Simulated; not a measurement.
# Rb2TeO3: a trial structure relaxed, part 3 of 3

Aim: relax Rb2TeO3 from this start, Li3LaBi2 type (P-3m1, No. 164), and see where it ends.

DFT PBE, scalar-relativistic, plane waves, PAW. The steps go on from the part before.

### Step 4. Relaxing cell and atoms

File input.yaml:

```yaml
crystal:
  lattice:
    - [3.6641014161, 0.0, 0.0]
    - [-1.832050708, 3.1732049083, 0.0]
    - [0.0, 0.0, 10.4663981543]
  atoms:
    - { symbol: Rb, position: [0.3333333333, 0.6666666667, 0.3392620766] }
    - { symbol: Rb, position: [0.6666666667, 0.3333333333, 0.6607379234] }
    - { symbol: Te, position: [0.0, 0.0, 0.0] }
    - { symbol: O, position: [0.3333333333, 0.6666666667, 0.9047064327] }
    - { symbol: O, position: [0.6666666667, 0.3333333333, 0.0952935673] }
    - { symbol: O, position: [0.0, 0.0, 0.5] }
basis:
  ecutwfc: 420
kpoints:
  mp_grid: { grid: [12, 12, 4] }
hamiltonian:
  xc: pbe
scf:
  occupations: { method: gaussian, width: 0.1 }
output:
  forces: true
  stress: true
  eigenvalues: true
relax:
  adjacent_minimum: "off"
  f_tol: 0.01
  max_steps: 80
  cell: { stress_tol: 0.05 }
```

On the command line:

```sh
$ dft run input.yaml --threads 1 --pin off --max-ram 2560MiB --backend cpu --events-out ev --progress --plain --runs-dir out
```

Standard output:

```text
Warning: RAYON_NUM_THREADS=1 ignored (pool sized by the plan → 1); use --threads N
Engine: dft, aarch64-unknown-linux-gnu
Pseudopotentials: kind: paw
Pseudopotential: Rb, paw, valence charge 9, recommended cutoff 420 eV (normal), Rb.paw
Pseudopotential: Te, paw, valence charge 16, recommended cutoff 420 eV (normal), Te.paw
Pseudopotential: O, paw, valence charge 6, recommended cutoff 420 eV (normal), O.paw
Functional definition: PBE
  parameter kappa = 0.804
  parameter beta = 0.06672455060314922
  exchange = pbe_x(kappa = kappa, mu = beta*pi^2/3)
  correlation = pbe_c(beta = beta)
Crystal: 6 atoms, lattice volume = 121.692 Å³
Basis set: ecut = 420 eV, 2363 PW (Γ), exchange–correlation on 50×50×144 points (8 copies of the dense FFT grid, shifted against one another)
Bands: 32, of which v1, the nominal top of the filled ones, is band 26 counted from 1 (25 counted from 0)
Symmetry: 12 space group operations
Space group: P-3m1 (ITA 164), of the structure as read, at distance tolerance 5.0e-5 Å
k-points: 69 of 576
Non-local potential: Rb, projectors of the file, l = 0: 3, l = 1: 2, l = 2: 2
Non-local potential: Te, projectors of the file, l = 0: 2, l = 1: 2, l = 2: 2, l = 3: 2
Non-local potential: O, projectors of the file, l = 0: 2, l = 1: 2, l = 2: 1
PAW form: soft (Blöchl's): semilocal exchange-correlation on the pseudo side does not see the compensation charge
PAW one-centre angular grid: Rb, 110 points (default); XC on 64 Gauss nodes
PAW one-centre angular grid: Te, 590 points (default); XC on 64 Gauss nodes
PAW one-centre angular grid: O, 110 points (default); XC on 64 Gauss nodes
Initial density: superposition of atomic densities (neutral atoms: chi_scale 0, normalization atom), corrected by the library's trained network
Initial wavefunctions: pseudopotential atomic-orbital guess
Functional: x = pbe(κ = 0.804, μ = 0.2195149727645171), c = pbe(β = 0.06672455060314922)
SCF iter   1: F=—  HF=-15214.325050 eV  |F-HF|=—  |Δ(HF+E_count)|=         —  Δρ=1.55e-2  dr2=9.89e-1  ethr=1.77e-3  ⟨swp⟩=6.8  Hψ=10661  notcnv=0
preconditioner: auto → LDOS  [insulator: Δε(μ)=0.188 eV  Ē_g=11.673 eV  σ=0.100 eV  W_gap=0.64  n_scr=36 (ndim 8)  ℏωp=20.7 eV  f_vac=0.045  D(μ)=5.41/eV (n_scr^D=50)  ε∞_Penn≈4.2  β→1.0]
SCF iter   2: F=—  HF=-15214.622217 eV  |F-HF|=—  |Δ(HF+E_count)|=   2.97e-1  Δρ=4.50e-2  dr2=1.26e1  ethr=1.77e-3  ⟨swp⟩=3.0  Hψ=3135  notcnv=0  defer=98  recentre
SCF iter   3: F=—  HF=-15214.292063 eV  |F-HF|=—  |Δ(HF+E_count)|=   3.30e-1  Δρ=1.06e-2  dr2=4.42e-1  ethr=1.77e-3  ⟨swp⟩=3.0  Hψ=3015  notcnv=0
SCF iter   4: F=—  HF=-15214.277165 eV  |F-HF|=—  |Δ(HF+E_count)|=   1.49e-2  Δρ=1.58e-3  dr2=1.16e-2  ethr=8.50e-4  ⟨swp⟩=1.0  Hψ=2724  notcnv=0  defer=26
SCF iter   5: F=—  HF=-15214.276794 eV  |F-HF|=—  |Δ(HF+E_count)|=   3.71e-4  Δρ=1.40e-3  dr2=3.78e-3  ethr=2.23e-5  ⟨swp⟩=1.8  Hψ=2233  notcnv=0  defer=30
SCF iter   6: F=—  HF=-15214.276527 eV  |F-HF|=—  |Δ(HF+E_count)|=   2.67e-4  Δρ=9.91e-4  dr2=1.17e-3  ethr=7.27e-6  ⟨swp⟩=1.0  Hψ=2119  notcnv=0  defer=30
SCF iter   7: F=—  HF=-15214.276551 eV  |F-HF|=—  |Δ(HF+E_count)|=   2.45e-5  Δρ=6.62e-4  dr2=1.35e-3  ethr=2.25e-6  ⟨swp⟩=2.0  Hψ=2378  notcnv=0  defer=30
SCF iter   8: F=—  HF=-15214.276534 eV  |F-HF|=—  |Δ(HF+E_count)|=   1.77e-5  Δρ=3.49e-4  dr2=5.77e-4  ethr=2.25e-6  ⟨swp⟩=1.0  Hψ=2119  notcnv=0  defer=30
SCF iter   9: F=—  HF=-15214.276517 eV  |F-HF|=—  |Δ(HF+E_count)|=   1.64e-5  Δρ=6.64e-5  dr2=2.31e-5  ethr=1.11e-6  ⟨swp⟩=1.0  Hψ=2119  notcnv=0  defer=30
SCF iter  10: F=—  HF=-15214.276450 eV  |F-HF|=—  |Δ(HF+E_count)|=   6.74e-5  Δρ=1.86e-5  dr2=2.03e-6  ethr=4.45e-8  ⟨swp⟩=1.0  Hψ=2121  notcnv=0  defer=31
SCF iter  11: F=-15214.276450 eV  HF=-15214.276450 eV  |F-HF|=1.75e-9  |Δ(HF+E_count)|=   5.99e-8  Δρ=2.47e-6  dr2=4.67e-9  ethr=1.92e-10  ⟨swp⟩=9.7  Hψ=10984  notcnv=0
SCF 1 converged in 11 iterations: F = -15214.276450 eV  dr2 = 4.67e-9
relax step   1: F+E_penalty+E_count = -15214.27644991 eV  Δ(F+E_penalty+E_count) = +0.000e0 eV  max|allowed force component| = 2.694e-2 eV/Å  Δτ_max = 0.0000 Å  P = -0.005 GPa  Ω = 121.692 Å³  (11 SCF iters, dr2 threshold 1.00e-7 eV, accepted)
Crystal: 6 atoms, lattice volume = 121.248 Å³
Basis set: ecut = 420 eV, 2339 PW (Γ), exchange–correlation on 50×50×144 points (8 copies of the dense FFT grid, shifted against one another)
Initial density: handed on by an earlier stage of this run
Initial wavefunctions: those handed on with the density
iter 1 solved again at ethr=1.54e-3 eV; its pass at ethr=3.10e-3 eV (dr2=8.00e-1 eV) is discarded
SCF iter   1: F=—  HF=-15214.301156 eV  |F-HF|=—  |Δ(HF+E_count)|=         —  Δρ=1.30e-2  dr2=8.02e-1  ethr=1.54e-3  ⟨swp⟩=1.0  Hψ=9068  notcnv=0
preconditioner: auto → LDOS  [metal: Δε(μ)=0.013 eV  Ē_g=11.573 eV  σ=0.100 eV  W_gap=0.07  n_scr=36 (ndim 8)  ℏωp=20.8 eV  f_vac=0.043  D(μ)=9.21/eV (n_scr^D=108)  β→1.0]
SCF iter   2: F=—  HF=-15214.272729 eV  |F-HF|=—  |Δ(HF+E_count)|=   2.84e-2  Δρ=3.91e-3  dr2=3.65e-2  ethr=1.54e-3  ⟨swp⟩=2.1  Hψ=2410  notcnv=0
SCF iter   3: F=—  HF=-15214.277410 eV  |F-HF|=—  |Δ(HF+E_count)|=   4.68e-3  Δρ=2.02e-3  dr2=1.19e-2  ethr=7.02e-5  ⟨swp⟩=2.0  Hψ=3970  notcnv=0  defer=58
SCF iter   4: F=—  HF=-15214.276315 eV  |F-HF|=—  |Δ(HF+E_count)|=   1.09e-3  Δρ=1.12e-3  dr2=2.73e-3  ethr=2.28e-5  ⟨swp⟩=2.0  Hψ=2552  notcnv=0  defer=58
SCF iter   5: F=—  HF=-15214.276453 eV  |F-HF|=—  |Δ(HF+E_count)|=   1.38e-4  Δρ=2.03e-4  dr2=1.80e-4  ethr=5.25e-6  ⟨swp⟩=1.8  Hψ=2235  notcnv=0  defer=58
SCF iter   6: F=—  HF=-15214.276455 eV  |F-HF|=—  |Δ(HF+E_count)|=   1.82e-6  Δρ=5.90e-5  dr2=2.08e-5  ethr=3.46e-7  ⟨swp⟩=2.0  Hψ=2425  notcnv=0  defer=58
SCF iter   7: F=—  HF=-15214.276398 eV  |F-HF|=—  |Δ(HF+E_count)|=   5.71e-5  Δρ=2.04e-5  dr2=6.10e-7  ethr=4.00e-8  ⟨swp⟩=2.0  Hψ=3232  notcnv=0  defer=58
SCF iter   8: F=-15214.276398 eV  HF=-15214.276398 eV  |F-HF|=7.61e-9  |Δ(HF+E_count)|=   6.93e-8  Δρ=4.20e-6  dr2=2.45e-8  ethr=8.73e-11  ⟨swp⟩=8.4  Hψ=12523  notcnv=0
SCF 2 converged in 8 iterations: F = -15214.276398 eV  dr2 = 2.45e-8
relax step   2: F+E_penalty+E_count = -15214.27639763 eV  Δ(F+E_penalty+E_count) = +5.228e-5 eV  max|allowed force component| = 6.435e-2 eV/Å  Δτ_max = 0.0261 Å  P = +0.021 GPa  Ω = 121.248 Å³  energy of the carried Pulay correction = +8.531e-4 eV  (8 SCF iters, dr2 threshold 4.54e-8 eV, rejected (line search))
Crystal: 6 atoms, lattice volume = 121.545 Å³
iter 1 solved again at ethr=9.50e-4 eV; its pass at ethr=3.10e-3 eV (dr2=4.94e-1 eV) is discarded
SCF iter   1: F=—  HF=-15214.292005 eV  |F-HF|=—  |Δ(HF+E_count)|=         —  Δρ=1.02e-2  dr2=4.94e-1  ethr=9.50e-4  ⟨swp⟩=1.0  Hψ=8972  notcnv=0
preconditioner: auto → LDOS  [metal: Δε(μ)=0.073 eV  Ē_g=11.648 eV  σ=0.100 eV  W_gap=0.38  n_scr=36 (ndim 8)  ℏωp=20.8 eV  f_vac=0.044  D(μ)=6.71/eV (n_scr^D=64)  β→1.0]
SCF iter   2: F=—  HF=-15214.275208 eV  |F-HF|=—  |Δ(HF+E_count)|=   1.68e-2  Δρ=2.03e-3  dr2=2.12e-2  ethr=9.50e-4  ⟨swp⟩=2.2  Hψ=2465  notcnv=0  defer=1
SCF iter   3: F=—  HF=-15214.276934 eV  |F-HF|=—  |Δ(HF+E_count)|=   1.73e-3  Δρ=7.16e-4  dr2=6.40e-4  ethr=4.09e-5  ⟨swp⟩=2.0  Hψ=3520  notcnv=0  defer=31
SCF iter   4: F=—  HF=-15214.276964 eV  |F-HF|=—  |Δ(HF+E_count)|=   2.94e-5  Δρ=4.43e-4  dr2=2.77e-4  ethr=1.23e-6  ⟨swp⟩=2.0  Hψ=2703  notcnv=0  defer=31
SCF iter   5: F=—  HF=-15214.277013 eV  |F-HF|=—  |Δ(HF+E_count)|=   4.97e-5  Δρ=3.18e-4  dr2=1.81e-4  ethr=5.32e-7  ⟨swp⟩=2.0  Hψ=2336  notcnv=0  defer=31
SCF iter   6: F=—  HF=-15214.277017 eV  |F-HF|=—  |Δ(HF+E_count)|=   3.38e-6  Δρ=1.40e-4  dr2=5.98e-5  ethr=3.48e-7  ⟨swp⟩=2.0  Hψ=2329  notcnv=0  defer=31
SCF iter   7: F=—  HF=-15214.276956 eV  |F-HF|=—  |Δ(HF+E_count)|=   6.10e-5  Δρ=2.47e-5  dr2=2.37e-6  ethr=1.15e-7  ⟨swp⟩=1.0  Hψ=2121  notcnv=0  defer=31
SCF iter   8: F=—  HF=-15214.276959 eV  |F-HF|=—  |Δ(HF+E_count)|=   3.11e-6  Δρ=3.41e-6  dr2=1.60e-8  ethr=4.56e-9  ⟨swp⟩=1.1  Hψ=2128  notcnv=0  defer=31
SCF iter   9: F=—  HF=-15214.276959 eV  |F-HF|=—  |Δ(HF+E_count)|=   7.16e-9  Δρ=1.84e-6  dr2=7.86e-9  ethr=3.08e-11  ⟨swp⟩=2.0  Hψ=3436  notcnv=0  defer=31
SCF iter  10: F=—  HF=-15214.276959 eV  |F-HF|=—  |Δ(HF+E_count)|=  1.26e-10  Δρ=2.82e-7  dr2=8.68e-11  ethr=1.51e-11  ⟨swp⟩=1.8  Hψ=2210  notcnv=0  defer=31
SCF iter  11: F=-15214.276959 eV  HF=-15214.276959 eV  |F-HF|=1.82e-12  |Δ(HF+E_count)|=  9.09e-12  Δρ=1.01e-7  dr2=9.08e-12  ethr=1.00e-12  ⟨swp⟩=10.0  Hψ=10628  notcnv=0
SCF 3 converged in 11 iterations: F = -15214.276959 eV  dr2 = 9.08e-12
relax step   3: F+E_penalty+E_count = -15214.27695892 eV  Δ(F+E_penalty+E_count) = -5.090e-4 eV  max|allowed force component| = 1.847e-3 eV/Å  Δτ_max = 0.0084 Å  P = +0.001 GPa  Ω = 121.545 Å³  energy of the carried Pulay correction = +2.826e-4 eV  (11 SCF iters, accepted)
Initial wavefunctions: pseudopotential atomic-orbital guess (no wavefunctions were taken with the density)
iter 1 solved again at ethr=1.30e-7 eV; its pass at ethr=3.10e-3 eV (dr2=6.78e-5 eV) is discarded
SCF iter   1: F=—  HF=-15214.276726 eV  |F-HF|=—  |Δ(HF+E_count)|=         —  Δρ=3.45e-5  dr2=4.48e-8  ethr=1.30e-7  ⟨swp⟩=3.5  Hψ=17311  notcnv=0
preconditioner: auto → LDOS  [metal: Δε(μ)=0.009 eV  Ē_g=11.606 eV  σ=0.100 eV  W_gap=0.05  n_scr=36 (ndim 8)  ℏωp=20.8 eV  f_vac=0.044  D(μ)=8.26/eV (n_scr^D=82)  β→1.0]
SCF iter   2: F=—  HF=-15214.276713 eV  |F-HF|=—  |Δ(HF+E_count)|=   1.36e-5  Δρ=4.68e-6  dr2=1.96e-8  ethr=8.61e-11  ⟨swp⟩=3.1  Hψ=5202  notcnv=0
SCF iter   3: F=—  HF=-15214.276713 eV  |F-HF|=—  |Δ(HF+E_count)|=   2.16e-8  Δρ=1.55e-6  dr2=2.29e-9  ethr=3.77e-11  ⟨swp⟩=2.0  Hψ=3352  notcnv=0
SCF iter   4: F=—  HF=-15214.276713 eV  |F-HF|=—  |Δ(HF+E_count)|=   1.76e-8  Δρ=2.56e-7  dr2=6.77e-11  ethr=4.41e-12  ⟨swp⟩=2.2  Hψ=3274  notcnv=0
SCF iter   5: F=-15214.276713 eV  HF=-15214.276713 eV  |F-HF|=7.28e-12  |Δ(HF+E_count)|=  6.57e-10  Δρ=1.06e-7  dr2=1.25e-11  ethr=1.00e-12  ⟨swp⟩=6.8  Hψ=9521  notcnv=0
SCF 4 converged in 5 iterations: F = -15214.276713 eV  dr2 = 1.25e-11
relax step   4: F+E_penalty+E_count = -15214.27671260 eV  Δ(F+E_penalty+E_count) = +2.463e-4 eV  max|allowed force component| = 1.827e-3 eV/Å  Δτ_max = 0.0000 Å  P = -0.003 GPa  Ω = 121.545 Å³  stress off target by 6.57e-3 GPa  SCF on the basis re-selected at this cell (its energy is not comparable with the rows above)  (5 SCF iters)
basis re-selected at this cell: Δ(F+E_penalty+E_count) = +2.463e-4 eV, ΔP = -0.004 GPa vs the last step (what re-selecting the basis moved, of the pressure what is left beyond the Pulay correction that the steps carried, after the strain that the cell walked since its last selection, with what the two solves' SCF thresholds leave and, on support functions, any second-order correction that the steps lacked; it is no measure of the basis error at this ecutwfc). This SCF's stress stands 6.57e-3 GPa from its target on what of the cell is left free (relax.cell.stress_tol is 5.00e-2 GPa) and its largest allowed force component is 1.83e-3 eV/Å (relax.f_tol is 1.00e-2 eV/Å): within both
SCF converged after 5 iterations
Free energy (F): -15214.276713 eV
Harris-Foulkes:  -15214.276713 eV  (|F-HF|=7.28e-12)
Internal energy: -15214.235414 eV  (E = F + TS)
E sigma→0 (E₀):  -15214.256063 eV
Entropy (-TS):   -0.041299 eV (-6.883 meV/atom)
Fermi energy:    6.841149 eV
--- Per-component energies (eV) ---
  E_band       = -422.604857
  E_kinetic    = 1087.057439
  E_local      = -4225.973177  (includes V_loc(G=0)·N_el)
  E_nonlocal   = 179.518514
  E_hartree    = 1876.795267
  E_xc         = -608.047450
  E_vxc        = -661.749690  (∫ρ·V_xc dr)
  E_paw        = -10368.284997  (= ΣΔE_a)
  E_vpaw       = -555.055219  (= ΣTr[D̂ρ^β])
  E_aug_tail   = 0.006782  (compensation charges beyond the density's cutoff)
  E_ewald      = -3155.307791
  E_smearing   = -0.041299  (= −TS)
  E_closure    = -0.000000  (closes the sum)
  Σ components = -15214.276713   (vs F -15214.276713, Δ=0.00e0)
--- Forces (eV/Å), atoms counted from 1 ---
  atom   1  Rb    -0.00000000     0.00000000     0.00015278
  atom   2  Rb     0.00000000    -0.00000000    -0.00015278
  atom   3  Te    -0.00000000     0.00000000     0.00000000
  atom   4  O     -0.00000000     0.00000000    -0.00182681
  atom   5  O      0.00000000    -0.00000000     0.00182681
  atom   6  O     -0.00000000     0.00000000     0.00000000
  max |Σ_I F_I| component: 1.39e-17 eV/Å
--- Stress (GPa, compression-positive) ---
       -0.006566       0.000000      -0.000000
        0.000000      -0.006566      -0.000000
       -0.000000      -0.000000       0.002706
  P = ⅓ Tr σ = -0.0035 GPa (-0.035 kbar)
--- Band table (eV; the first three rows and the last of 69) ---
  k-point 0: bands = ["-31.8509", "-31.8509", "-31.7438", "-31.7438", "-31.7298", "-18.8970", "-18.8400", "-12.5930", "-10.9433", "-8.0788", "-2.9509", "-2.8238", "-2.6795", "-2.4511", "-2.4511", "-2.4384", "-2.4384", "2.6834", "2.6834", "3.1579", "3.1579", "3.7713", "3.9495", "5.8463", "6.2930", "6.8501", "6.8501", "9.0561", "9.0561", "10.5214", "11.7102", "13.5209"]
  k-point 1: bands = ["-31.8509", "-31.8509", "-31.7438", "-31.7438", "-31.7298", "-18.8969", "-18.8401", "-12.5929", "-10.9436", "-8.0786", "-2.9591", "-2.8072", "-2.6881", "-2.4510", "-2.4510", "-2.4384", "-2.4384", "2.6834", "2.6834", "3.1576", "3.1576", "3.7776", "3.9424", "5.8483", "6.2888", "6.8505", "6.8505", "9.0549", "9.0549", "10.5792", "11.6584", "13.6010"]
  k-point 2: bands = ["-31.8509", "-31.8509", "-31.7438", "-31.7438", "-31.7298", "-18.8969", "-18.8402", "-12.5927", "-10.9438", "-8.0783", "-2.9661", "-2.7895", "-2.6988", "-2.4510", "-2.4510", "-2.4385", "-2.4385", "2.6834", "2.6834", "3.1577", "3.1577", "3.7844", "3.9344", "5.8502", "6.2845", "6.8511", "6.8511", "9.0538", "9.0538", "10.6435", "11.6001", "13.7549"]
  k-point 68: bands = ["-31.8449", "-31.8449", "-31.7486", "-31.7486", "-31.7213", "-18.6923", "-18.6923", "-11.1708", "-11.1708", "-8.0211", "-5.3920", "-3.3305", "-3.3305", "-3.2932", "-2.9355", "-2.7617", "-2.7617", "0.7930", "0.7930", "1.6333", "4.2003", "4.2003", "5.8395", "6.5144", "6.5144", "6.7287", "8.7498", "10.0197", "10.0197", "12.3135", "13.4469", "13.7057"]
--- Relaxed structure (3 steps of the walk, 2 accepted, 1 SCFs on fresh bases) ---
  F+E_penalty+E_count = -15214.27671260 eV   max|allowed force component| = 1.827e-3 eV/Å   (the final SCF, on the basis selected at the relaxed cell)
  cell:  # Å, volume = 121.5448 Å³
    - [3.664296548036557, -2.8868970732495664e-11, -8.573538929824058e-20]
    - [-1.8321482739932768, 3.173373897613718, 4.2867694649589033e-19]
    - [-2.4490062320374097e-19, 1.272540966651968e-18, 10.452605553244343]
  atoms:
    - { symbol: Rb, position: [0.33333333333333337, 0.6666666666666666, 0.33846404724649715] }
    - { symbol: Rb, position: [0.6666666666666667, 0.3333333333333333, 0.6615359527535029] }
    - { symbol: Te, position: [-7.389050826785144e-35, 2.0125804610038331e-35, 2.9350174817432663e-20] }
    - { symbol: O, position: [0.33333333333333337, 0.6666666666666666, 0.9046628483866612] }
    - { symbol: O, position: [0.6666666666666667, 0.3333333333333333, 0.09533715161333875] }
    - { symbol: O, position: [-1.0833355937178202e-34, -4.81482486096809e-35, 0.49999999999999994] }
```

It took 61 s on 1 thread of Arm Neoverse V2, shared host; peak memory 0.51 GiB.

Step by step:

```
step  E - E(step 1) (eV/cell)  largest force component (eV/Å)  pressure (GPa)  volume (Å³)
   1                   0.0000                          0.0269            0.00       121.69
   2                   0.0001                          0.0643            0.02       121.25
   3                  -0.0005                          0.0018            0.00       121.54
   4                  -0.0003                          0.0018            0.00       121.54
```

Step 1 is the start. Step 4 repeats the geometry before it on a plane-wave basis chosen anew for that cell, so its energy need not be comparable with the rows above. Step 2 was tried and not accepted.

|  | before | after | change |
| --- | --- | --- | --- |
| a (Å) | 3.664 | 3.664 | 0.0 % |
| b (Å) | 3.664 | 3.664 | 0.0 % |
| c (Å) | 10.466 | 10.453 | -0.1 % |
| volume (Å³/atom) | 20.28 | 20.26 | -0.1 % |
| shortest distance (Å) | 2.339 | 2.339 | 0.0 % |
| space group (0.01 Å) | P-3m1 | P-3m1 | same |

The run keeps the 12 symmetry operations of the start, so it could not have lowered the symmetry.

### Step 5. Variant: dispersion d4, occupations.method fermi_dirac, occupations.width 0.15

File input.yaml:

```yaml
crystal:
  lattice:
    - [3.664296548, 0.0, 0.0]
    - [-1.832148274, 3.1733738976, 0.0]
    - [0.0, 0.0, 10.4526055532]
  atoms:
    - { symbol: Rb, position: [0.3333333333, 0.6666666667, 0.3384640472] }
    - { symbol: Rb, position: [0.6666666667, 0.3333333333, 0.6615359528] }
    - { symbol: Te, position: [0.0, 0.0, 0.0] }
    - { symbol: O, position: [0.3333333333, 0.6666666667, 0.9046628484] }
    - { symbol: O, position: [0.6666666667, 0.3333333333, 0.0953371516] }
    - { symbol: O, position: [0.0, 0.0, 0.5] }
basis:
  ecutwfc: 420
kpoints:
  mp_grid: { grid: [12, 12, 4] }
hamiltonian:
  xc: pbe
  dispersion: d4
scf:
  occupations: { method: fermi_dirac, width: 0.15 }
output:
  forces: true
  eigenvalues: true
  stress: true
```

On the command line:

```sh
$ dft run input.yaml --threads 1 --pin off --max-ram 2560MiB --backend cpu --events-out ev --progress --plain --runs-dir out
```

Standard output, shortened:

```text
Warning: RAYON_NUM_THREADS=1 ignored (pool sized by the plan → 1); use --threads N
band count auto-derived: 33 (N_el = 52.0; filled up to band 26; 32 by the electrons, moments and atoms)
[...]
Pseudopotentials: kind: paw
Pseudopotential: Rb, paw, valence charge 9, recommended cutoff 420 eV (normal), Rb.paw
Pseudopotential: Te, paw, valence charge 16, recommended cutoff 420 eV (normal), Te.paw
[...]
  atom   3  Te    -0.00000000     0.00000000     0.00000000
  atom   4  O      0.00000000    -0.00000000    -0.00091446
  atom   5  O      0.00000000     0.00000000     0.00091446
  atom   6  O      0.00000000    -0.00000000     0.00000000
[...]
--- Stress (GPa, compression-positive) ---
       -0.917632       0.000000      -0.000000
        0.000000      -0.917632      -0.000000
       -0.000000      -0.000000      -1.411513
  P = ⅓ Tr σ = -1.0823 GPa (-10.823 kbar)
--- Band table (eV; the first three rows and the last of 69) ---
[...]
```

Run time: 13 s. Hardware: 1 thread of Arm Neoverse V2, shared host; peak memory 0.49 GiB.

| run | ending | energy change | pressure (GPa) | gap (eV) | force (eV/Å) | cycles | time |
| --- | --- | --- | --- | --- | --- | --- | --- |
| step 4 | converged | 0 | 0.0 | 0.00 | 0.00 | - | 61 s |
| variant | converged | -174.7 meV/atom (σ→0) (dispersion and other settings together) | -1.1 | 0.00 | 0.00 | 7 | 13 s |

Changing the dispersion term and smearing moves the energy by -174.7 meV/atom (σ→0 values), and the pressure goes from 0.0 to -1.1 GPa.

### Step 6. Results

This closing draws on all 3 parts. Changes of volume or cell count from the first structure of part 1.

Formation energies count from the elements, computed with the same settings in runs not shown here.

| quantity | value |
| --- | --- |
| cell | a = 3.664 Å, b = 3.664 Å, c = 10.453 Å, α = 90.00°, β = 90.00°, γ = 120.00° |
| space group | P-3m1 (No. 164) |
| volume | 20.26 Å³/atom |
| gap on the mesh | none (metal) |
| formation energy from the elements | -0.782 eV/atom |

**Reading.** The space group stayed P-3m1, and from the first guess the volume went from 23.67 to 20.26 Å³/atom. With -0.78 eV/atom it lies under the elements, which doesn't yet make it stable against other compounds of them. Spin-orbit coupling is left out for Te.
